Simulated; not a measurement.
Crystal: MoI.

```
Mo I
1.0
     0.00000    3.17885    3.17885
     3.17885    0.00000    3.17885
     3.17885    3.17885    0.00000
Mo I
1 1
Direct
  0.00000 0.00000 0.00000
  0.75000 0.75000 0.75000
```

The cell was built by a generator and needn't be a form met in nature.

- Program: an electronic-structure code
- Task: relaxation of cell and atoms
- Functional: LDA
- Potentials or basis: built-in PAW
- Cutoff: 420 eV (not typed: the program's choice for these potentials)
- k mesh: 5 × 5 × 5
- Occupations: fermi-dirac, width 0.05 eV
- Spin: no spin polarisation

At the start: volume 32.12 Å³/atom.

**Question.** Where does the relaxation end?

**Answer.** It ends after 6 steps and the volume is 26.48 Å³/atom (-17.6 %); space group F-43m (No. 216, to 0.05 Å).

Step by step:
| step | energy change (eV) | largest force (eV/Å) | volume (Å³) |
| --- | --- | --- | --- |
| 1 | 0.0000 | 0.0000 | 64.25 |
| 2 | -0.4643 | 0.0000 | 55.30 |
| 3 | -0.4855 | 0.0000 | 51.82 |
| 4 | -0.4931 | 0.0000 | 53.00 |
| 5 | -0.4931 | 0.0000 | 52.97 |
| 6 | -0.4915 | 0.0000 | 52.97 |

Final structure:
```
Mo I
1.0
     0.00000    2.98075    2.98075
     2.98075    0.00000    2.98075
     2.98075    2.98075    0.00000
Mo I
1 1
Direct
  0.00000 0.00000 0.00000
  0.75000 0.75000 0.75000
```

Caveat: the volume moved by over 15 %; the plane-wave basis is chosen anew once the cell has moved, so the energies of steps on either side of that aren't comparable; an odd number of electrons without spin polarisation forces a metal; a magnetic or distorted state may lie lower; the PAW data sets come from PBE, with cores solved anew for the run's functional, which leaves a small shift of forces and pressure.

Timing: the LDA cell relaxation behind this (2 atoms in its input) needed 5.7 s on 2 threads of Arm Neoverse V2, with a peak memory of 0.32 GiB. Command: `dft run input.yaml --threads 2 --pin off --max-ram 5632MiB --backend cpu --events-out ev --progress --plain --runs-dir out`. The host was shared, and the program was a development build.
